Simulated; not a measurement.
**Cl4HHfO with multiplicity 2: reaction (atom abstraction by a radical)**

Wanted: the energy profile along the reaction (atom abstraction by a radical), from relaxed end points and a band of images. Meant to form: Cl2–O6; to break: Hf1–Cl2. The start is a guess near the saddle point, from which both ends are pulled out.

Program: an electronic-structure code. Level of theory: UHF/def2-SVP. These are calculated values, not measurements.

### 1 The starting structure

Bond lengths: Hf1–Cl2 2.770 Å, Hf1–Cl3 2.520 Å, Hf1–Cl4 2.518 Å, Hf1–Cl5 2.518 Å, Cl2–O6 1.890 Å, O6–H7 1.010 Å. Angles: Hf1–Cl2–O6 180.0°, Cl2–Hf1–Cl3 109.5°, Cl2–Hf1–Cl4 109.5°, Cl2–Hf1–Cl5 109.5°, Cl3–Hf1–Cl4 109.5°, Cl3–Hf1–Cl5 109.5°, Cl4–Hf1–Cl5 109.5°, Cl2–O6–H7 109.5°.

Structure file:

```xyz
7

Hf    0.0000    0.0000    0.0000
Cl    0.0000    0.0000    2.7700
Cl    2.3764    0.0000   -0.8392
Cl   -1.1869    2.0563   -0.8392
Cl   -1.1869   -2.0563   -0.8392
O     0.0000    0.0000    4.6600
H    -0.5144   -0.8011    4.9971
```

### 2 Pulling towards end A

Springs on the bonds that form and break draw the guess towards this end; the thresholds are loose.

Contents of input.yaml:

```yaml
crystal:
  periodic: [false, false, false]
  atoms:
    - { symbol: Hf, position_ang: [0.0, 0.0, 0.0] }
    - { symbol: Cl, position_ang: [0.0, 0.0, 2.77] }
    - { symbol: Cl, position_ang: [2.3764, 0.0, -0.8392] }
    - { symbol: Cl, position_ang: [-1.1869, 2.0563, -0.8392] }
    - { symbol: Cl, position_ang: [-1.1869, -2.0563, -0.8392] }
    - { symbol: O, position_ang: [0.0, 0.0, 4.66] }
    - { symbol: H, position_ang: [-0.5144, -0.8011, 4.9971] }
magnetization:
  spin_polarized: true
  initial_magnetization: 1
basis:
  gaussian: { orbitals: def2-SVP }
hamiltonian:
  xc: hf
relax:
  f_tol: 0.15
  max_steps: 25
  restrain:
    - { distance: [1, 5], at: 2.79, k: 30.0 }
    - { distance: [0, 1], at: 2.52, k: 30.0 }
```

On the command line:

```sh
$ dft run input.yaml --threads 4 --pin off --max-ram 5120MiB --backend cpu --events-out ev --progress --plain --runs-dir out
```

Log:

```text
Warning: RAYON_NUM_THREADS=4 ignored (pool sized by the plan → 4); use --threads N
The last accepted step is kept in <dir> (removed where the run ends without a failure and the disk answers)
Engine: dft, aarch64-unknown-linux-gnu
Functional definition: HF
  exchange = exact_x
  correlation = 0
1224 factors; integrals over basis functions are off by at most 5.0e-4 eV
mean field evaluation 1: about -53338.2992 eV, gradient 3.3e1 eV
mean field evaluation 2: about -53338.3039 eV, gradient 3.3e1 eV
mean field evaluation 4: about -53345.3977 eV, gradient 4.3e0 eV
mean field evaluation 8: about -53345.8919 eV, gradient 3.7e-1 eV
mean field evaluation 16: about -53342.7773 eV, gradient 2.0e1 eV
mean field evaluation 32: about -53345.0428 eV, gradient 6.4e0 eV
mean field evaluation 64: about -53344.6662 eV, gradient 1.1e-1 eV
mean field evaluation 96: about -53344.6043 eV, gradient 7.5e0 eV
mean field -53345.89693030 eV, -1960.4255530410 hartree, gradient 2.5e-5 eV, S^2 0.819622; 1 other end points of the search recorded, 0 dependent functions left out
the calculation of the forces begins
reference -53345.89693030 eV, -1960.4255530410 hartree; 45, 44 occupied and 78, 79 virtual orbitals, 1224 factors
relax step   1: F+E_penalty+E_count = -53345.89693030 eV  Δ(F+E_penalty+E_count) = +0.000e0 eV  max|allowed force component| = 7.844e0 eV/Å  E_restraint = 13.08750000 eV  max|allowed force component, restraints' pulls added| = 4.234e1 eV/Å  Δτ_max = 0.0000 Å  (143 SCF iters, accepted)
  distance Cl 1 - O 5 = 1.8900 Å
  distance Hf 0 - Cl 1 = 2.7700 Å
these checks for a lower state are left out or cut short: starts, cluster_reference, orbital_swaps, neighbouring_geometries, increment
1224 factors; integrals over basis functions are off by at most 7.5e-4 eV
mean field -53348.13293194 eV, -1960.5077245855 hartree, gradient 1.2e-5 eV, S^2 0.758360; 0 other end points of the search recorded, 0 dependent functions left out
the calculation of the forces begins
reference -53348.13293194 eV, -1960.5077245855 hartree; 45, 44 occupied and 78, 79 virtual orbitals, 1224 factors
relax step   2: F+E_penalty+E_count = -53348.13293194 eV  Δ(F+E_penalty+E_count) = -2.236e0 eV  max|allowed force component| = 5.114e0 eV/Å  E_restraint = 4.73550376 eV  max|allowed force component, restraints' pulls added| = 2.312e1 eV/Å  Δτ_max = 0.1948 Å  (49 SCF iters, accepted)
  distance Cl 1 - O 5 = 2.2295 Å
  distance Hf 0 - Cl 1 = 2.5596 Å
these checks for a lower state are left out or cut short: starts, cluster_reference, orbital_swaps, neighbouring_geometries, increment
1225 factors; integrals over basis functions are off by at most 8.5e-4 eV
mean field -53349.29027079 eV, -1960.5502560037 hartree, gradient 3.2e-7 eV, S^2 0.755157; 0 other end points of the search recorded, 0 dependent functions left out
the calculation of the forces begins
reference -53349.29027079 eV, -1960.5502560037 hartree; 45, 44 occupied and 78, 79 virtual orbitals, 1225 factors
relax step   3: F+E_penalty+E_count = -53349.29027079 eV  Δ(F+E_penalty+E_count) = -1.157e0 eV  max|allowed force component| = 1.903e0 eV/Å  E_restraint = 0.60580463 eV  max|allowed force component, restraints' pulls added| = 5.966e0 eV/Å  Δτ_max = 0.1942 Å  (75 SCF iters, accepted)
  distance Cl 1 - O 5 = 2.6136 Å
  distance Hf 0 - Cl 1 = 2.4237 Å
these checks for a lower state are left out or cut short: starts, cluster_reference, orbital_swaps, neighbouring_geometries, increment
1225 factors; integrals over basis functions are off by at most 8.3e-4 eV
mean field evaluation 128: about -53349.4466 eV, gradient 1.5e-5 eV
mean field -53349.44658897 eV, -1960.5560005909 hartree, gradient 5.2e-6 eV, S^2 0.754891; 0 other end points of the search recorded, 0 dependent functions left out
the calculation of the forces begins
reference -53349.44658897 eV, -1960.5560005909 hartree; 45, 44 occupied and 78, 79 virtual orbitals, 1225 factors
relax step   4: F+E_penalty+E_count = -53349.44658897 eV  Δ(F+E_penalty+E_count) = -1.563e-1 eV  max|allowed force component| = 2.272e0 eV/Å  E_restraint = 0.03730679 eV  max|allowed force component, restraints' pulls added| = 7.767e-1 eV/Å  Δτ_max = 0.1659 Å  (51 SCF iters, accepted)
  distance Cl 1 - O 5 = 2.7914 Å
  distance Hf 0 - Cl 1 = 2.4701 Å
these checks for a lower state are left out or cut short: starts, cluster_reference, orbital_swaps, neighbouring_geometries, increment
1225 factors; integrals over basis functions are off by at most 8.3e-4 eV
mean field -53349.48419979 eV, -1960.5573827630 hartree, gradient 8.0e-6 eV, S^2 0.755028; 0 other end points of the search recorded, 0 dependent functions left out
the calculation of the forces begins
reference -53349.48419979 eV, -1960.5573827630 hartree; 45, 44 occupied and 78, 79 virtual orbitals, 1225 factors
relax step   5: F+E_penalty+E_count = -53349.48419979 eV  Δ(F+E_penalty+E_count) = -3.761e-2 eV  max|allowed force component| = 1.869e0 eV/Å  E_restraint = 0.03861989 eV  max|allowed force component, restraints' pulls added| = 8.299e-1 eV/Å  Δτ_max = 0.1361 Å  (45 SCF iters, accepted)
  distance Cl 1 - O 5 = 2.8041 Å
  distance Hf 0 - Cl 1 = 2.4713 Å
these checks for a lower state are left out or cut short: starts, cluster_reference, orbital_swaps, neighbouring_geometries, increment
1225 factors; integrals over basis functions are off by at most 8.3e-4 eV
mean field -53349.49602906 eV, -1960.5578174806 hartree, gradient 1.5e-7 eV, S^2 0.754798; 0 other end points of the search recorded, 0 dependent functions left out
the calculation of the forces begins
reference -53349.49602906 eV, -1960.5578174806 hartree; 45, 44 occupied and 78, 79 virtual orbitals, 1225 factors
relax step   6: F+E_penalty+E_count = -53349.49602906 eV  Δ(F+E_penalty+E_count) = -1.183e-2 eV  max|allowed force component| = 1.859e0 eV/Å  E_restraint = 0.03925318 eV  max|allowed force component, restraints' pulls added| = 3.720e-2 eV/Å  Δτ_max = 0.0350 Å  (78 SCF iters, accepted)
  distance Cl 1 - O 5 = 2.8026 Å
  distance Hf 0 - Cl 1 = 2.4704 Å
1225 factors; integrals over basis functions are off by at most 8.3e-4 eV
mean field evaluation 160: about -53349.4960 eV, gradient 1.5e-7 eV
mean field evaluation 192: about -53349.4151 eV, gradient 1.8e-2 eV
mean field evaluation 224: about -53349.4148 eV, gradient 1.1e-1 eV
mean field evaluation 256: about -53341.4514 eV, gradient 1.1e1 eV
mean field -53349.49602906 eV, -1960.5578174806 hartree, gradient 1.5e-7 eV, S^2 0.754798; 5 other end points of the search recorded, 0 dependent functions left out
the calculation of the forces begins
reference -53349.49602906 eV, -1960.5578174806 hartree; 45, 44 occupied and 78, 79 virtual orbitals, 1225 factors
Total energy: -53349.49602906 eV, -1960.5578174806 hartree
Atom 0 at     0.003717     0.004977    -0.072026 Å, force    -0.007182    -0.010992     1.486564 eV/Å
Atom 1 at    -0.003212    -0.005330     2.398364 Å, force     0.006832     0.010309    -1.858619 eV/Å
Atom 2 at     2.208198    -0.000659    -0.875758 Å, force    -0.000851     0.000504     0.000046 eV/Å
Atom 3 at    -1.103623     1.911217    -0.875805 Å, force     0.000996    -0.000642     0.000032 eV/Å
Atom 4 at    -1.101557    -1.908678    -0.865190 Å, force     0.002881     0.004945     0.000943 eV/Å
Atom 5 at    -0.005907    -0.008698     5.200959 Å, force     0.021137     0.033074     0.364779 eV/Å
Atom 6 at    -0.509416    -0.793930     4.998956 Å, force    -0.023812    -0.037198     0.006254 eV/Å
Dipole moment:    -0.179784    -0.280396    -0.250773 e Å
```

It took 30 s on 4 threads of Arm Neoverse V1, shared host; peak memory 0.49 GiB.

Relaxation path:

```
step  energy from step 1 (eV)  largest force component (eV/Å)
   1                   0.0000                          7.8445
   2                  -2.2360                          5.1138
   3                  -3.3933                          1.9031
   4                  -3.5497                          2.2722
   5                  -3.5873                          1.8687
   6                  -3.5991                          1.8586
```

Step 1 is the start. Energies and forces in the table leave out the springs, which the log lists apart; the run stops on the force with the springs' pull added.

After: Bond lengths: Hf1–Cl2 2.470 Å, Hf1–Cl3 2.346 Å, Hf1–Cl4 2.346 Å, Hf1–Cl5 2.348 Å, O6–H7 0.954 Å. Angles: Cl2–Hf1–Cl3 110.2°, Cl2–Hf1–Cl4 110.2°, Cl2–Hf1–Cl5 109.5°, Cl3–Hf1–Cl4 109.1°, Cl3–Hf1–Cl5 108.9°, Cl4–Hf1–Cl5 108.9°.

Pairs that crossed the distance rule for bonds on the way: moved apart Cl2–O6.

### 3 Relaxing end A

It starts where the restrained run ended.

Contents of input.yaml:

```yaml
crystal:
  periodic: [false, false, false]
  atoms:
    - { symbol: Hf, position_ang: [0.003717, 0.004977, -0.072026] }
    - { symbol: Cl, position_ang: [-0.003212, -0.00533, 2.398364] }
    - { symbol: Cl, position_ang: [2.208198, -0.000659, -0.875758] }
    - { symbol: Cl, position_ang: [-1.103623, 1.911217, -0.875805] }
    - { symbol: Cl, position_ang: [-1.101557, -1.908678, -0.86519] }
    - { symbol: O, position_ang: [-0.005907, -0.008698, 5.200959] }
    - { symbol: H, position_ang: [-0.509416, -0.79393, 4.998956] }
magnetization:
  spin_polarized: true
  initial_magnetization: 1
basis:
  gaussian: { orbitals: def2-SVP }
hamiltonian:
  xc: hf
relax:
  f_tol: 0.03
  max_steps: 50
output:
  orbitals: {}
```

On the command line:

```sh
$ dft run input.yaml --threads 4 --pin off --max-ram 5120MiB --backend cpu --events-out ev --progress --plain --runs-dir out
```

Log, shortened:

```text
Warning: RAYON_NUM_THREADS=4 ignored (pool sized by the plan → 4); use --threads N
[...]
[... 1 set-up line as earlier in the session ...]
[...]
1225 factors; integrals over basis functions are off by at most 2.3e-4 eV
[...]
mean field -53349.49603638 eV, -1960.5578177498 hartree, gradient 1.6e-7 eV, S^2 0.754798; 4 other end points of the search recorded, 0 dependent functions left out
[...]
reference -53349.49603638 eV, -1960.5578177498 hartree; 45, 44 occupied and 78, 79 virtual orbitals, 1225 factors
[...]
relax step  12: F+E_penalty+E_count = -53349.68946440 eV  Δ(F+E_penalty+E_count) = -2.020e-3 eV  max|allowed force component| = 7.517e-2 eV/Å  Δτ_max = 0.0562 Å  (116 SCF iters, accepted)
[...]
relax step  13: F+E_penalty+E_count = -53349.68643968 eV  Δ(F+E_penalty+E_count) = +3.025e-3 eV  max|allowed force component| = 7.436e-1 eV/Å  Δτ_max = 0.0827 Å  (129 SCF iters, rejected (line search))
[...]
1225 factors; integrals over basis functions are off by at most 2.7e-4 eV
[...]
```

### 4 The output, continued: end point A relaxed

The log, continued, shortened:

```text
mean field -53349.69094167 eV, -1960.5649803872 hartree, gradient 1.9e-10 eV, S^2 0.754625; 0 other end points of the search recorded, 0 dependent functions left out
[...]
reference -53349.69094167 eV, -1960.5649803872 hartree; 45, 44 occupied and 78, 79 virtual orbitals, 1225 factors
[...]
Atom 3 at    -1.108294     1.918950    -0.989613 Å, force    -0.000043    -0.001475    -0.000062 eV/Å
Atom 4 at    -1.108554    -1.920925    -1.068088 Å, force     0.000123    -0.000390    -0.000541 eV/Å
Atom 5 at    -0.232978    -0.363055     6.008387 Å, force    -0.001931    -0.002996     0.016907 eV/Å
Atom 6 at    -0.226059    -0.351858     5.052588 Å, force     0.002076     0.003198    -0.016937 eV/Å
Dipole moment:     0.007183     0.010430    -0.498554 e Å
```

Run time: 2.6 min. Hardware: 4 threads of Arm Neoverse V1, shared host; peak memory 0.71 GiB.

The steps of the relaxation:

```
step  energy from step 1 (eV)  largest force component (eV/Å)
   1                   0.0000                          1.8586
   2                  -0.0602                          2.0439
   3                  -0.1726                          0.4341
  4x                  -0.1693                          1.0896
   5                  -0.1821                          0.1229
  6x                  -0.1376                          1.5467
   7                  -0.1846                          0.0922
   8                  -0.1866                          0.1146
   9                  -0.1894                          0.0973
 10x                  -0.1869                          0.7020
  11                  -0.1914                          0.0631
  12                  -0.1934                          0.0752
 13x                  -0.1904                          0.7436
  14                  -0.1949                          0.0439
  15                  -0.1960                          0.1665
  16                  -0.1966                          0.3612
  17                  -0.1995                          0.0130
 18x                  -0.1973                          0.5664
  19                  -0.1999                          0.1115
 20x                  -0.1997                          0.2644
  21                  -0.2002                          0.0169
```

Step 1 is the start. 6 steps were tried and not accepted (4, 6, 10, 13, 18, 20; marked x where the table lists them).

After: Bond lengths: Hf1–Cl2 2.364 Å, Hf1–Cl3 2.350 Å, Hf1–Cl4 2.350 Å, Hf1–Cl5 2.350 Å, O6–H7 0.956 Å. Angles: Cl2–Hf1–Cl3 109.4°, Cl2–Hf1–Cl4 109.3°, Cl2–Hf1–Cl5 109.3°, Cl3–Hf1–Cl4 109.6°, Cl3–Hf1–Cl5 109.6°, Cl4–Hf1–Cl5 109.6°.

(Part 1 of 4 ends here.)
